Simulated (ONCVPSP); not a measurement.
**An ONCV potential for P, from input to tests**

Aim: build the potential from the settings below, then test how well it stands in for the atom: other configurations, scattering, ghost states and the plane-wave cutoff that it needs.

Method: ONCVPSP 4.0.1.1 (patched build), PBE, scalar-relativistic.

**1. The design**

Typed settings, in words:

* element: phosphorus (P, Z = 15)
* type: optimised norm-conserving Vanderbilt (ONCV)
* frozen core: [Ne]
* valence charge: 5
* reference configuration: 3s2 3p3
* partial waves: 3s: rc 1.30 bohr, ncon 4, nbas 7, qcut 5.8 1/bohr, 2 projectors, debl 0.7 Ha; 3p: rc 1.90 bohr, ncon 4, nbas 7, qcut 3.9 1/bohr, 2 projectors, debl 3.5 Ha; d scattering state at 0.25 Ha: rc 1.45 bohr, ncon 4, nbas 7, qcut 6.2 1/bohr, 2 projectors, debl 3.4 Ha
* local potential: polynomial inside 0.95 bohr (lpopt 5, dvloc0 6 Ha)
* core correction: not asked for

The outer shells as boxes (Hund's rule for the drawing; the calculation is spin-unpolarised):

```
[Ne] core
3s [↑↓]
3p [↑ ][↑ ][↑ ]
```

The nodes and maxima of the atom's own shells, from an earlier all-electron run, set the scale for the radii.

All-electron outer shells of the reference configuration (PBE, scalar-relativistic, ld1.x):

```tsv
shell	level (eV)	outermost node (bohr)	outermost maximum (bohr)
2s	-173.99	0.14	0.42
2p	-124.49	–	0.36
3s	-13.97	0.65	1.58
3p	-5.51	0.64	1.83
```

**2. Generating the potential**

P.dat reads:

```
# ATOM AND REFERENCE CONFIGURATION
# atsym  z   nc   nv     iexc    psfile
  P 15.00    3    2        4      upf
#
#   n    l    f
    1    0    2.00
    2    0    2.00
    2    1    6.00
    3    0    2.00
    3    1    3.00
#
# PSEUDOPOTENTIAL AND OPTIMIZATION
# lmax
    2
#
#   l,   rc,      ep,       ncon, nbas, qcut
    0    1.30    0.00    4    7    5.80
    1    1.90    0.00    4    7    3.90
    2    1.45    0.25    4    7    6.20
#
# LOCAL POTENTIAL
# lloc, lpopt,  rc(5),   dvloc0
    4    5    0.95    6.00
#
# VANDERBILT-KLEINMAN-BYLANDER PROJECTORs
# l, nproj, debl
    0    2    0.70
    1    2    3.50
    2    2    3.40
#
# MODEL CORE CHARGE
# icmod, fcfact, rcfact
    0    0.00    0.00
#
# LOG DERIVATIVE ANALYSIS
# epsh1, epsh2, depsh
   -2.00    5.00    0.02
#
# OUTPUT GRID
# rlmax, drl
    6.00    0.01
#
# TEST CONFIGURATIONS
# ncnf
    4
# nvcnf
#   n    l    f
    2
    3    0    2.00
    3    1    2.00
#
    2
    3    0    2.00
    3    1    1.00
#
    2
    3    0    2.00
    3    1    0.00
#
    2
    3    0    1.00
    3    1    0.00
#
```

The run is started by

```sh
$ oncvpsp.x < P.dat > P.out
```

Output in P.out (without the consistency checks and plot data):

```text
ONCVPSP  (Optimized Norm-Conservinng Vanderbilt PSeudopotential)
scalar-relativistic version 4.0.1.1, modified

#   n    l    f        energy (Ha)
    1    0    2.00    -7.6591891E+01
    2    0    2.00    -6.3940627E+00
    2    1    6.00    -4.5750485E+00
    3    0    2.00    -5.1336413E-01
    3    1    3.00    -2.0237180E-01

Reference configufation results
  iterations    26
  all-electron total energy (Ha)   -3.41902143D+02

Begin loop to  construct optimized pseudo wave functions
and semi-local pseudopoentials for all angular momenta

   Wellstate for l =  0  n =  4
     eigenvalue =   0.1866
     asymptotic potential =   0.6866
     half-point radius =  6.3840

Calculating optimized projector #   1

 for l=   0

    Fraction of norm inside rc  0.202351
    Optimizing pswf for qcut=   5.80 a_B^-1,  ecut=  16.84 Ha
    Residual kinetic energy error=  7.17D-04 Ha

    Energy error per electron        Cutoff
         Ha          eV             Ha
         0.01000     0.27211        6.64
         0.00100     0.02721       11.36
         0.00010     0.00272       64.77
         0.00001     0.00027       80.77

Calculating optimized projector #   2

 for l=   0

    Fraction of norm inside rc  0.054032
    Optimizing pswf for qcut=   5.80 a_B^-1,  ecut=  16.84 Ha
    Residual kinetic energy error=  1.07D-04 Ha

    Energy error per electron        Cutoff
         Ha          eV             Ha
         0.01000     0.27211        6.36
         0.00100     0.02721       10.54
         0.00010     0.00272       18.71
         0.00001     0.00027       98.06

   Wellstate for l =  1  n =  5
     eigenvalue =   3.2976
     asymptotic potential =   3.7976
     half-point radius =  3.1481

Calculating optimized projector #   1

 for l=   1

    Fraction of norm inside rc  0.372013
    Optimizing pswf for qcut=   3.89 a_B^-1,  ecut=   7.58 Ha
    Residual kinetic energy error=  1.87D-04 Ha

    Energy error per electron        Cutoff
         Ha          eV             Ha
         0.01000     0.27211        2.97
         0.00100     0.02721        4.33
         0.00010     0.00272       12.73
         0.00001     0.00027       36.44

Calculating optimized projector #   2

 for l=   1

    Fraction of norm inside rc  0.164174
    Optimizing pswf for qcut=   3.89 a_B^-1,  ecut=   7.58 Ha
    Residual kinetic energy error=  7.08D-03 Ha

    Energy error per electron        Cutoff
         Ha          eV             Ha
         0.01000     0.27211        7.57
         0.00100     0.02721       12.02
         0.00010     0.00272       42.20
         0.00001     0.00027       52.16

   Wellstate for l =  2  n =  3
     eigenvalue =   0.2500
     asymptotic potential =   0.7500
     half-point radius =  4.8805

   Wellstate for l =  2  n =  5
     eigenvalue =   3.6500
     asymptotic potential =   4.1500
     half-point radius =  3.0378

Calculating optimized projector #   1

 for l=   2

    Fraction of norm inside rc  0.097795
    Optimizing pswf for qcut=   6.19 a_B^-1,  ecut=  19.15 Ha
    Residual kinetic energy error=  8.22D-04 Ha

    Energy error per electron        Cutoff
         Ha          eV             Ha
         0.01000     0.27211       11.00
         0.00100     0.02721       18.64
         0.00010     0.00272       63.36
         0.00001     0.00027       80.97

Calculating optimized projector #   2

 for l=   2

    Fraction of norm inside rc  0.138269
    Optimizing pswf for qcut=   6.19 a_B^-1,  ecut=  19.15 Ha
    Residual kinetic energy error=  2.98D-02 Ha

    Energy error per electron        Cutoff
         Ha          eV             Ha
         0.01000     0.27211       22.80
         0.00100     0.02721       47.38
         0.00010     0.00272       91.31
         0.00001     0.00027      105.90

Construct Vanderbilt / Kleinmman-Bylander projectors

B matrix Hermiticity error, ll=   0
   1   2    2.1606E-05

  Orthonormal projector coefficients -1.5001E+01  3.3175E+00

B matrix Hermiticity error, ll=   1
   1   2   -1.3486E-04

  Orthonormal projector coefficients  2.7561E+00  5.9521E-01

B matrix Hermiticity error, ll=   2
   1   2   -7.7115E-05

  Orthonormal projector coefficients -5.3896E+00 -1.7457E+00

Pseudoatom total energy   -6.402476

Diagnostic tests using Vanderbilt-Kleinman-Bylander pseudopotentials
  1 or more projectors used as specified by nproj input data

   l    rcore       rmatch      e in        delta e   norm test  slope test

   0   1.3064977   1.3461658  -0.5133641  -0.0000001   1.0000362   1.0000237
   0   1.3064977   1.3461658   0.1866359   0.0000126   1.0001281   1.0001281

   1   1.9045020   1.9623269  -0.2023718  -0.0000006   1.0000162   1.0000384
   1   1.9045020   1.9623269   3.2976282   0.0000583   1.0001321   1.0001321

   2   1.4550312   1.4992091   0.2500000   0.0000126   1.0000440   1.0000440
   2   1.4550312   1.4992091   3.6500000   0.0000010   1.0002083   1.0002083

 Testing for bound ghosts
   n   l    E NL Schr. Eq   E Basis Diag.   E Cutoff

       0                       -5.388076    108.78  WARNING - GHOST(-)
   1   0       -0.513364       -0.484645    108.78

   2   1       -0.202372       -0.194391     60.91

 Testing for highly-localized positive-energy ghosts
       l    <radius>/rc     E Basis Diag.   E Cutoff

Test configuration 0

   n   l     f        eae           eps        diff
   1   0  2.0000  -76.59189075
   2   0  2.0000   -6.39406272
   2   1  6.0000   -4.57504848
   3   0  2.0000   -0.51336413   -0.51336428   -1.43D-07
   3   1  3.0000   -0.20237180   -0.20237245   -6.48D-07

    Total energies and differences
      AE_ref= -3.41902143D+02  AE_tst= -3.41902143D+02  dif=  0.00D+00
      PS_ref= -6.40247615D+00  PS_tst= -6.40247615D+00  dif=  5.33D-15
      PSP excitation error= -5.33D-15

Test configuration 1

   n   l     f        eae           eps        diff
   1   0  2.0000  -76.99054902
   2   0  2.0000   -6.78485345
   2   1  6.0000   -4.96658816
   3   0  2.0000   -0.85579034   -0.85574983    4.05D-05
   3   1  2.0000   -0.52239719   -0.52242484   -2.77D-05

    Total energies and differences
      AE_ref= -3.41902143D+02  AE_tst= -3.41544589D+02  dif=  3.58D-01
      PS_ref= -6.40247615D+00  PS_tst= -6.04488312D+00  dif=  3.58D-01
      PSP excitation error= -3.93D-05

Test configuration 2

   n   l     f        eae           eps        diff
   1   0  2.0000  -77.48150135
   2   0  2.0000   -7.25895834
   2   1  6.0000   -5.44219278
   3   0  2.0000   -1.24787342   -1.24746776    4.06D-04
   3   1  1.0000   -0.89209700   -0.89193193    1.65D-04

    Total energies and differences
      AE_ref= -3.41902143D+02  AE_tst= -3.40840950D+02  dif=  1.06D+00
      PS_ref= -6.40247615D+00  PS_tst= -5.34123793D+00  dif=  1.06D+00
      PSP excitation error= -4.50D-05

Test configuration 3

   n   l     f        eae           eps        diff
   1   0  2.0000  -78.05541584
   2   0  2.0000   -7.80532563
   2   1  6.0000   -5.99094681
   3   0  2.0000   -1.67625132   -1.67434053    1.91D-03

    Total energies and differences
      AE_ref= -3.41902143D+02  AE_tst= -3.39748055D+02  dif=  2.15D+00
      PS_ref= -6.40247615D+00  PS_tst= -4.24888221D+00  dif=  2.15D+00
      PSP excitation error=  4.93D-04

Test configuration 4

   n   l     f        eae           eps        diff
   1   0  2.0000  -78.74429114
   2   0  2.0000   -8.45633806
   2   1  6.0000   -6.64442779
   3   0  1.0000   -2.14852655   -2.13660978    1.19D-02

    Total energies and differences
      AE_ref= -3.41902143D+02  AE_tst= -3.37836883D+02  dif=  4.07D+00
      PS_ref= -6.40247615D+00  PS_tst= -2.34307423D+00  dif=  4.06D+00
      PSP excitation error=  5.86D-03
```

Wall time 3.8 s (1 thread of Neoverse-N1, shared host).

Partial waves on a coarse radial grid (AE all-electron, PS pseudo):

```csv
r (bohr),3s AE,3s PS
0.095,0.1315,0.0227
0.190,-0.1590,0.0469
0.285,-0.3422,0.0755
0.380,-0.3688,0.1125
0.475,-0.2861,0.1607
0.570,-0.1447,0.2197
0.665,0.0187,0.2861
0.760,0.1808,0.3562
0.855,0.3289,0.4282
0.950,0.4564,0.5020
1.045,0.5614,0.5765
1.140,0.6445,0.6472
1.235,0.7071,0.7072
1.330,0.7511,0.7510
1.425,0.7783,0.7782
1.520,0.7912,0.7912
1.615,0.7922,0.7922
1.710,0.7834,0.7834
1.805,0.7668,0.7667
1.900,0.7441,0.7440
1.995,0.7169,0.7168
2.090,0.6864,0.6864
2.185,0.6538,0.6537
2.280,0.6198,0.6198
2.375,0.5854,0.5853
2.470,0.5509,0.5509
```

**3. The configuration tests of the same run**

The tests as a table, with energies relative to 3s2 3p3.

| valence configuration | charge | ΔE all-electron (eV) | error AE − PS (meV) |
| --- | --- | --- | --- |
| 3s2 3p2 | +1 | 9.730 | -1.1 |
| 3s2 3p1 | +2 | 28.877 | -1.2 |
| 3s2 3p0 | +3 | 58.616 | +13 |
| 3s1 3p0 | +4 | 110.621 | +159 |

**4. Scattering by logarithmic derivatives**

Taken from the files of the generation run. The phase is arctan(r·R′/R) of the radial function R, unwrapped, with energies in Ha. A pole is an energy at which the radial function vanishes at the test radius. The pseudo phase is shifted by a multiple of π to meet the all-electron one at the reference energy. Levels narrower than the energy grid can be missing from the poles. The last column is the largest difference on the grid between −0.5 and +0.5 Ha.

```tsv
channel	radius (bohr)	reference (Ha)	poles AE	poles PS	window around the reference with phases within 0.05 rad (Ha)	largest difference near zero (rad)
s	1.32	-0.51	4.89	4.96	the whole range	0.000
p	1.93	-0.20	1.30	1.30	the whole range	0.000
d	1.47	0.25	3.27	3.27	the whole range	0.000
```

Phases (rad) along the scan:

```csv
E (Ha),p AE,p PS,s AE,s PS
-1.98,1.131,1.129,0.753,0.754
-1.62,1.033,1.031,0.583,0.584
-1.26,0.859,0.857,0.350,0.350
-0.90,0.502,0.500,0.049,0.049
-0.54,-0.205,-0.205,-0.285,-0.285
-0.18,-0.880,-0.880,-0.588,-0.588
0.18,-1.214,-1.214,-0.824,-0.824
0.54,-1.383,-1.384,-0.995,-0.995
0.90,-1.487,-1.488,-1.119,-1.119
1.26,-1.562,-1.563,-1.212,-1.212
1.62,-1.626,-1.627,-1.282,-1.282
1.98,-1.690,-1.690,-1.338,-1.338
2.34,-1.763,-1.764,-1.383,-1.383
2.70,-1.865,-1.866,-1.421,-1.421
3.06,-2.041,-2.042,-1.453,-1.452
3.42,-2.440,-2.440,-1.481,-1.480
3.78,-3.340,-3.345,-1.506,-1.504
4.14,-4.039,-4.046,-1.529,-1.527
4.50,-4.314,-4.321,-1.550,-1.547
4.86,-4.444,-4.452,-1.569,-1.566
```

**5. Plane-wave cutoff and ghosts**

From the same output: the cutoffs (Ha) at which the residual kinetic energy of the hardest occupied pseudo-wave falls to 1 and 0.1 mHa per electron are 11 Ha and 65 Ha.

The program's own ghost test: GHOST(-) flagged for s at -146.6 eV; no localised positive-energy state flagged.

Cutoff (Ha) at which the first wave of each channel reaches a given error (Ha per electron):

```csv
error,s,p,d
1.0e-02,6.6,3.0,11.0
3.2e-03,8.3,3.6,14.8
1.0e-03,11.4,4.3,18.6
3.2e-04,45.2,5.6,30.8
1.0e-04,64.8,12.7,63.4
3.2e-05,72.5,30.6,74.1
1.0e-05,80.8,36.4,81.0
```

**6. Results**

```
                                                quantity                  value
  cutoffs for 1 and 0.1 mHa per electron, occupied waves        11 Ha and 65 Ha
                                            bound ghosts        s at -146.62 eV
                                          GHOST(+) flags     none at low energy
                            largest test error (AE − PS)  +159 meV, for 3s1 3p0
largest phase difference near zero energy, channels read              0.000 rad
```

What this shows: A bound ghost (s) makes it unfit for use: electrons can fall into a state that the atom doesn't have. The worst unpolarised test, 3s1 3p0, is off by 159 meV on 110.6 eV; by total energies transferability rates as fair for so large an energy. That test lies far up in energy; among those under 40 eV, nearer to bonding, the largest error is 1.2 meV. The potential is soft on the atom at that tolerance: the looser tolerance needs 11 Ha. The tighter tolerance needs 65 Ha, and converged work needs a cutoff nearer that. At the looser tolerance the 3s wave is the slowest; 3p needs 4 Ha. That counts occupied waves only; other projectors can need more. Near zero energy the phases of the channels with partial waves agree within 0.001 rad. All of this concerns the isolated atom, not yet a solid.
